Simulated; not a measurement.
**PtRh2I6 (element-swapped structure): how the settings move a single-point run**

How sensitive is a single-point run of PtRh2I6 (element-swapped structure) to its settings? A reference run comes first, then four runs with altered input.

Method: reference: DFT r2SCAN, plane waves, PAW, scalar-relativistic, no spin polarisation.

## 1. Starting point

Symmetry: Fm-3m, No. 225, cubic system. Conventional cell: a = 10.479 Å, b = 10.479 Å, c = 10.479 Å, α = 90.00°, β = 90.00°, γ = 90.00°. Rh (site symmetry -43m) is surrounded by 12 I at 3.71 Å. I (site symmetry 4mm) has 1 Pt at 2.51 Å as nearest neighbours. Pt (site symmetry m-3m) has 6 I at 2.51 Å as nearest neighbours.

Structure file:

```cif
data_structure
_symmetry_space_group_name_H-M 'P 1'
_symmetry_Int_Tables_number 1
_cell_length_a 7.4100
_cell_length_b 7.4100
_cell_length_c 7.4100
_cell_angle_alpha 60.000
_cell_angle_beta 60.000
_cell_angle_gamma 60.000
_cell_volume 287.70
loop_
_atom_site_label
_atom_site_type_symbol
_atom_site_fract_x
_atom_site_fract_y
_atom_site_fract_z
_atom_site_occupancy
Rh1 Rh 0.25000 0.25000 0.25000 1
Rh2 Rh 0.75000 0.75000 0.75000 1
I1 I 0.23920 0.23920 0.76080 1
I2 I 0.76080 0.76080 0.23920 1
I3 I 0.76080 0.23920 0.23920 1
I4 I 0.23920 0.76080 0.76080 1
I5 I 0.23920 0.76080 0.23920 1
I6 I 0.76080 0.23920 0.76080 1
Pt1 Pt 0.00000 0.00000 0.00000 1
```

## 2. The reference run

File input.yaml:

```yaml
crystal:
  lattice:
    - [0.0, 5.239632, 5.239632]
    - [5.239632, 0.0, 5.239632]
    - [5.239632, 5.239632, 0.0]
  atoms:
    - { symbol: Rh, position: [0.25, 0.25, 0.25] }
    - { symbol: Rh, position: [0.75, 0.75, 0.75] }
    - { symbol: I, position: [0.2392, 0.2392, 0.7608] }
    - { symbol: I, position: [0.7608, 0.7608, 0.2392] }
    - { symbol: I, position: [0.7608, 0.2392, 0.2392] }
    - { symbol: I, position: [0.2392, 0.7608, 0.7608] }
    - { symbol: I, position: [0.2392, 0.7608, 0.2392] }
    - { symbol: I, position: [0.7608, 0.2392, 0.7608] }
    - { symbol: Pt, position: [0.0, 0.0, 0.0] }
  symmetry: { tolerance: 0.0003 }
kpoints:
  mp_grid: { grid: [3, 3, 3], shift: [0, 0, 0] }
magnetization:
  spin_polarized: false
scf:
  occupations: { method: tetrahedron }
hamiltonian:
  pseudopotentials: { kind: paw }
  xc: r2scan
basis:
  ecutwfc: 500
output:
  forces: true
  stress: true
  eigenvalues: true
  write_density: true
  write_potential: true
  elf: true
  volumetric_format: npy
```

Launch:

```console
> dft run input.yaml --threads 1 --pin off --max-ram 2560MiB --backend cpu --events-out ev --progress --plain --runs-dir out
```

The program printed, shortened:

```text
Warning: output.forces, output.stress, relax.cell or npt_langevin: where a Kohn–Sham band that disperses or a degenerate level is filled in part under the method tetrahedron, the forces or the stress that this run publishes need not agree with its energy (scf.occupations.method in the [...]
Warning: RAYON_NUM_THREADS=1 ignored (pool sized by the plan → 1); use --threads N
band count auto-derived: 95 (N_el = 154.0; filled up to band 77; 93 by the electrons, moments and atoms)
[...]
Pseudopotentials: kind: paw
Pseudopotential: Rh, paw, valence charge 17, recommended cutoff 500 eV (meta_gga), Rh.paw
Pseudopotential: I, paw, valence charge 17, recommended cutoff 500 eV (meta_gga), I.paw
Pseudopotential: Pt, paw, valence charge 18, recommended cutoff 500 eV (meta_gga), Pt.paw
Functional definition: r2SCAN
[...]
Crystal: 9 atoms, lattice volume = 287.695 Å³
Basis set: ecut = 500 eV, 7391 PW (Γ), exchange–correlation on 240×240×240 points (64 copies of the dense FFT grid, shifted against one another)
Bands: 95, of which v1, the nominal top of the filled ones, is band 77 counted from 1 (76 counted from 0)
Symmetry: 48 space group operations
Space group: Fm-3m (ITA 225), of the structure as read, at distance tolerance 2.0e-3 Å
k-points: 4 of 27
[...]
SCF iter   1: F=—  HF=-70526.751299 eV  |F-HF|=—  |Δ(HF+E_count)|=         —  Δρ=1.41e-2  dr2=1.04e0  dr2_τ=1.19e-1  ethr=1.77e-3  ⟨swp⟩=7.5  Hψ=1624  notcnv=0  defer=13
[...]
SCF iter  10: F=-70526.743379 eV  HF=-70526.743379 eV  |F-HF|=2.74e-8  |Δ(HF+E_count)|=   1.51e-6  Δρ=2.59e-6  dr2=4.05e-8  dr2_τ=1.93e-9  ethr=6.49e-11  ⟨swp⟩=15.0  Hψ=2903  notcnv=0
[...]
SCF converged after 10 iterations
Stability not checked: this state was not tested for a lower state beside it, because cold or Methfessel-Paxton smearing, or corrected tetrahedra, fill the levels in a way that the test cannot read (fill_not_monotonic; see scf.lower_state_search)
Free energy (F): -70526.743379 eV
[...]
E sigma→0 (E₀):  -70526.743379 eV
Entropy (-TS):   -0.005170 eV (-0.574 meV/atom)
Fermi energy:    8.488382 eV
[...]
--- Forces (eV/Å), atoms counted from 1 ---
  atom   1  Rh     0.00000000    -0.00000000    -0.00000000
  atom   2  Rh    -0.00000000     0.00000000    -0.00000000
  atom   3  I     -0.00000000    -0.00000000     2.21089572
  atom   4  I     -0.00000000    -0.00000000    -2.21089572
  atom   5  I      2.21089572    -0.00000000     0.00000000
  atom   6  I     -2.21089572     0.00000000    -0.00000000
  atom   7  I      0.00000000     2.21089572     0.00000000
  atom   8  I     -0.00000000    -2.21089572     0.00000000
[...]
--- Stress (GPa, compression-positive) ---
        5.265096       0.000000      -0.000000
        0.000000       5.265096      -0.000000
       -0.000000      -0.000000       5.265096
  P = ⅓ Tr σ = 5.2651 GPa (52.651 kbar)
--- Band table (eV) ---
[...]
```

Run time: 23 s. Hardware: 1 thread of Arm Neoverse V2, shared host; peak memory 1.5 GiB.

## 3. Changing settings: occupations.method methfessel_paxton, occupations.width 0.1

Changes to input.yaml since step 2:

```diff
@@ -21,3 +21,3 @@
 scf:
-  occupations: { method: tetrahedron }
+  occupations: { method: methfessel_paxton, width: 0.1 }
 hamiltonian:
@@ -31,5 +31 @@
   eigenvalues: true
-  write_density: true
-  write_potential: true
-  elf: true
-  volumetric_format: npy
```

Launch:

```console
> dft run input.yaml --threads 1 --pin off --max-ram 2560MiB --backend cpu --events-out ev --progress --plain --runs-dir out
```

The program printed, shortened:

```text
Warning: RAYON_NUM_THREADS=1 ignored (pool sized by the plan → 1); use --threads N
[...]
[... 5 set-up lines as earlier in the session ...]
[...]
Crystal: 9 atoms, lattice volume = 287.695 Å³
Basis set: ecut = 500 eV, 7391 PW (Γ), exchange–correlation on 240×240×240 points (64 copies of the dense FFT grid, shifted against one another)
Bands: 93, of which v1, the nominal top of the filled ones, is band 77 counted from 1 (76 counted from 0)
[... 2 set-up lines as earlier in the session ...]
k-points: 4 of 27
[...]
Free energy (F): -70526.714488 eV
[...]
E sigma→0 (E₀):  -70526.716390 eV
Entropy (-TS):   0.007608 eV (0.845 meV/atom)
Fermi energy:    8.502198 eV
[...]
--- Forces (eV/Å), atoms counted from 1 ---
  atom   1  Rh    -0.00000000     0.00000000     0.00000000
  atom   2  Rh    -0.00000000     0.00000000     0.00000000
  atom   3  I      0.00000000     0.00000000     2.21537064
  atom   4  I      0.00000000    -0.00000000    -2.21537064
  atom   5  I      2.21537064     0.00000000    -0.00000000
  atom   6  I     -2.21537064     0.00000000    -0.00000000
  atom   7  I      0.00000000     2.21537064     0.00000000
  atom   8  I      0.00000000    -2.21537064    -0.00000000
[...]
--- Stress (GPa, compression-positive) ---
        5.297797      -0.000000       0.000000
        0.000000       5.297797       0.000000
        0.000000       0.000000       5.297797
  P = ⅓ Tr σ = 5.2978 GPa (52.978 kbar)
--- Band table (eV) ---
[...]
```

It took 21 s on 1 thread of Arm Neoverse V2, shared host; peak memory 1.5 GiB.

Changing the smearing moves the energy by +3.0 meV/atom (σ→0 values).

## 4. Changing settings: occupations.method gaussian, occupations.width 0.025

Changes to input.yaml since step 2:

```diff
@@ -21,3 +21,3 @@
 scf:
-  occupations: { method: tetrahedron }
+  occupations: { method: gaussian, width: 0.025 }
 hamiltonian:
```

Launch:

```console
> dft run input.yaml --threads 1 --pin off --max-ram 2560MiB --backend cpu --events-out ev --progress --plain --runs-dir out
```

The program printed, shortened:

```text
Warning: RAYON_NUM_THREADS=1 ignored (pool sized by the plan → 1); use --threads N
[...]
[... 5 set-up lines as earlier in the session ...]
[...]
Crystal: 9 atoms, lattice volume = 287.695 Å³
Basis set: ecut = 500 eV, 7391 PW (Γ), exchange–correlation on 240×240×240 points (64 copies of the dense FFT grid, shifted against one another)
Bands: 93, of which v1, the nominal top of the filled ones, is band 77 counted from 1 (76 counted from 0)
[... 2 set-up lines as earlier in the session ...]
k-points: 4 of 27
[...]
SCF converged after 9 iterations
Free energy (F): -70526.730243 eV
[...]
E sigma→0 (E₀):  -70526.726818 eV
Entropy (-TS):   -0.006850 eV (-0.761 meV/atom)
Fermi energy:    8.529395 eV
[...]
--- Forces (eV/Å), atoms counted from 1 ---
  atom   1  Rh     0.00000000    -0.00000000    -0.00000000
  atom   2  Rh     0.00000000     0.00000000    -0.00000000
  atom   3  I      0.00000000    -0.00000000     2.20874292
  atom   4  I      0.00000000    -0.00000000    -2.20874292
  atom   5  I      2.20874292    -0.00000000     0.00000000
  atom   6  I     -2.20874292     0.00000000    -0.00000000
  atom   7  I     -0.00000000     2.20874292     0.00000000
  atom   8  I     -0.00000000    -2.20874292    -0.00000000
[...]
--- Stress (GPa, compression-positive) ---
        5.258446       0.000000       0.000000
        0.000000       5.258446       0.000000
       -0.000000      -0.000000       5.258446
  P = ⅓ Tr σ = 5.2584 GPa (52.584 kbar)
--- Band table (eV) ---
[...]
```

It took 26 s on 1 thread of Arm Neoverse V2, shared host; peak memory 1.5 GiB.

Changing the smearing moves the energy by +1.8 meV/atom (σ→0 values). Cost: 9 SCF cycles against 10.

## 5. Variant: occupations.method tetrahedron_uncorrected, scf.algorithm density_mixing

Changes to input.yaml since step 2:

```diff
@@ -21,3 +21,4 @@
 scf:
-  occupations: { method: tetrahedron }
+  occupations: { method: tetrahedron_uncorrected }
+  algorithm: density_mixing
 hamiltonian:
@@ -31,5 +32 @@
   eigenvalues: true
-  write_density: true
-  write_potential: true
-  elf: true
-  volumetric_format: npy
```

Launch:

```console
> dft run input.yaml --threads 1 --pin off --max-ram 2560MiB --backend cpu --events-out ev --progress --plain --runs-dir out
```

The program printed, shortened:

```text
Warning: RAYON_NUM_THREADS=1 ignored (pool sized by the plan → 1); use --threads N
band count auto-derived: 95 (N_el = 154.0; filled up to band 77; 93 by the electrons, moments and atoms)
[...]
[... 5 set-up lines as earlier in the session ...]
[...]
Crystal: 9 atoms, lattice volume = 287.695 Å³
Basis set: ecut = 500 eV, 7391 PW (Γ), exchange–correlation on 240×240×240 points (64 copies of the dense FFT grid, shifted against one another)
Bands: 95, of which v1, the nominal top of the filled ones, is band 77 counted from 1 (76 counted from 0)
[... 1 set-up line as earlier in the session ...]
[...]
SCF converged after 10 iterations
Free energy (F): -70526.695553 eV
[...]
E sigma→0 (E₀):  -70526.695553 eV
Entropy (-TS):   -0.010407 eV (-1.156 meV/atom)
Fermi energy:    8.474585 eV
[...]
--- Forces (eV/Å), atoms counted from 1 ---
  atom   1  Rh     0.00000000    -0.00000000     0.00000000
  atom   2  Rh     0.00000000    -0.00000000    -0.00000000
  atom   3  I     -0.00000000     0.00000000     2.21085096
  atom   4  I      0.00000000    -0.00000000    -2.21085096
  atom   5  I      2.21085096    -0.00000000     0.00000000
  atom   6  I     -2.21085096     0.00000000    -0.00000000
  atom   7  I     -0.00000000     2.21085096     0.00000000
  atom   8  I     -0.00000000    -2.21085096     0.00000000
[...]
--- Stress (GPa, compression-positive) ---
        5.352134       0.000000      -0.000000
        0.000000       5.352134       0.000000
       -0.000000       0.000000       5.352134
  P = ⅓ Tr σ = 5.3521 GPa (53.521 kbar)
--- Band table (eV) ---
[...]
```

Run time: 21 s. Hardware: 1 thread of Arm Neoverse V2, shared host; peak memory 1.5 GiB.

Changing the smearing and solver moves the energy by +5.3 meV/atom (σ→0 values).

## 6. Changed: mp_grid.shift [0.5, 0.5, 0.5], occupations.method tetrahedron_uncorrected, xc rpbe

Changes to input.yaml since step 2:

```diff
@@ -17,3 +17,3 @@
 kpoints:
-  mp_grid: { grid: [3, 3, 3], shift: [0, 0, 0] }
+  mp_grid: { grid: [3, 3, 3], shift: [0.5, 0.5, 0.5] }
 magnetization:
@@ -21,6 +21,6 @@
 scf:
-  occupations: { method: tetrahedron }
+  occupations: { method: tetrahedron_uncorrected }
 hamiltonian:
   pseudopotentials: { kind: paw }
-  xc: r2scan
+  xc: rpbe
 basis:
@@ -31,5 +31 @@
   eigenvalues: true
-  write_density: true
-  write_potential: true
-  elf: true
-  volumetric_format: npy
```

Launch:

```console
> dft run input.yaml --threads 1 --pin off --max-ram 2560MiB --backend cpu --events-out ev --progress --plain --runs-dir out
```

The program printed, shortened:

```text
Warning: crystal.symmetry: narrowed to the stabiliser of the k-point mesh — unitary ops 48 → 12; excluded 36 operations that carry a point of the 3×3×3 mesh (shift [0.5, 0.5, 0.5]) off the mesh (the run samples exactly the mesh kpoints.mp_grid names, as under crystal.symmetry.detect: [...]
Warning: RAYON_NUM_THREADS=1 ignored (pool sized by the plan → 1); use --threads N
band count auto-derived: 95 (N_el = 154.0; filled up to band 77; 93 by the electrons, moments and atoms)
[...]
[... 1 set-up line as earlier in the session ...]
Pseudopotential: Rh, paw, valence charge 17, recommended cutoff 420 eV (normal), Rh.paw
Pseudopotential: I, paw, valence charge 17, recommended cutoff 420 eV (normal), I.paw
Pseudopotential: Pt, paw, valence charge 18, recommended cutoff 420 eV (normal), Pt.paw
Functional definition: RPBE
[...]
Crystal: 9 atoms, lattice volume = 287.695 Å³
Basis set: ecut = 500 eV, 7391 PW (Γ), exchange–correlation on 120×120×120 points (8 copies of the dense FFT grid, shifted against one another)
[...]
SCF iter  12: F=-70480.976835 eV  HF=-70480.976835 eV  |F-HF|=2.00e-8  |Δ(HF+E_count)|=   1.79e-6  Δρ=3.38e-6  dr2=2.23e-8  ethr=6.49e-11  ⟨swp⟩=9.7  Hψ=2659  notcnv=0
[...]
SCF converged after 12 iterations
Free energy (F): -70480.976835 eV
[...]
E sigma→0 (E₀):  -70480.976835 eV
Entropy (-TS):   -0.018640 eV (-2.071 meV/atom)
Fermi energy:    8.792699 eV
[...]
--- Forces (eV/Å), atoms counted from 1 ---
  atom   1  Rh     0.00560300     0.00560300     0.00560300
  atom   2  Rh    -0.00560300    -0.00560300    -0.00560300
  atom   3  I      0.00308514     0.00308514     2.41768057
  atom   4  I     -0.00308514    -0.00308514    -2.41768057
  atom   5  I      2.41768057     0.00308514     0.00308514
  atom   6  I     -2.41768057    -0.00308514    -0.00308514
  atom   7  I      0.00308514     2.41768057     0.00308514
  atom   8  I     -0.00308514    -2.41768057    -0.00308514
[...]
--- Stress (GPa, compression-positive) ---
        7.574189      -0.145358      -0.145358
       -0.145358       7.574189      -0.145358
       -0.145358      -0.145358       7.574189
  P = ⅓ Tr σ = 7.5742 GPa (75.742 kbar)
--- Band table (eV; the first three rows and the last of 6) ---
[...]
```

Wall time 17 s (1 thread of Arm Neoverse V2, shared host); peak memory 0.7 GiB.

Total energies don't compare across a change of functional; the pressure goes from 5.3 to 7.6 GPa and the largest force goes from 2.21 to 2.42 eV/Å. The k-point mesh and smearing changed too.

## 7. Comparison

| run | ending | energy change | pressure (GPa) | gap (eV) | force (eV/Å) | cycles | time |
| --- | --- | --- | --- | --- | --- | --- | --- |
| reference | converged | 0 | 5.3 | 0.00 | 2.21 | 10 | 23 s |
| 1: occupations.method methfessel_paxton, occupations.width 0.1 | converged | +3.0 meV/atom (σ→0) | 5.3 | 0.00 | 2.22 | 9 | 21 s |
| 2: occupations.method gaussian, occupations.width 0.025 | converged | +1.8 meV/atom (σ→0) | 5.3 | 0.00 | 2.21 | 9 | 26 s |
| 3: occupations.method tetrahedron_uncorrected, scf.algorithm density_mixing | converged | +5.3 meV/atom (σ→0) | 5.4 | 0.00 | 2.21 | 10 | 21 s |
| 4: mp_grid.shift [0.5, 0.5, 0.5], occupations.method tetrahedron_uncorrected, xc rpbe | converged | not comparable | 7.6 | 0.00 | 2.42 | 12 | 17 s |

Times don't compare one to one where runs were asked for different outputs or read a saved state (see the inputs); cycles may leave out searches for a lower state.

Residual by cycle in the longest SCF loop of each run; runs are numbered as in the table. The quantity is the density residual dr2, in eV.

| cycle | reference | run 1 | run 2 | run 3 | run 4 |
| --- | --- | --- | --- | --- | --- |
| 1 | 1.04 | 0.987 | 0.973 | 1.14 | 0.887 |
| 2 | 0.225 | 0.241 | 0.158 | 0.332 | 0.384 |
| 3 | 0.0249 | 0.0985 | 0.0668 | 0.0357 | 0.0128 |
| 4 | 0.00564 | 0.0314 | 0.0186 | 0.0179 | 0.00691 |
| 5 | 4.9e-4 | 0.00598 | 0.00336 | 7.2e-4 | 0.00186 |
| 6 | 1.7e-4 | 1.9e-4 | 2.6e-5 | 1.6e-4 | 0.00227 |
| 7 | 2.5e-5 | 8.5e-6 | 5.6e-6 | 2.7e-5 | 2.5e-4 |
| 8 | 1.6e-5 | 4.9e-7 | 1.4e-7 | 8.1e-6 | 3.6e-5 |
| 9 | 2.5e-7 | 3.8e-8 | 5.1e-9 | 2.3e-6 | 8.5e-6 |
| 10 | 4.0e-8 | - | - | 6.6e-8 | 1.1e-6 |
| 11 | - | - | - | - | 1.4e-7 |
| 12 | - | - | - | - | 2.2e-8 |

Of the converged runs whose energies compare with the reference's, «occupations.method tetrahedron_uncorrected, scf.algorithm density_mixing» moves the energy most (+5.3 meV/atom) and «occupations.method gaussian, occupations.width 0.025» least (+1.8 meV/atom). The pressure spans 5.3 to 7.6 GPa over the reference and the converged variants. The reference has no spin polarisation; with Rh present, a magnetic state may lie lower.

The reference has limits of its own: its mesh is coarse for a cell with so small a gap or none; the cell is far from equilibrium (5 GPa, forces up to 2.2 eV/Å), so its values aren't those of the relaxed material; the structure is made up and not relaxed.
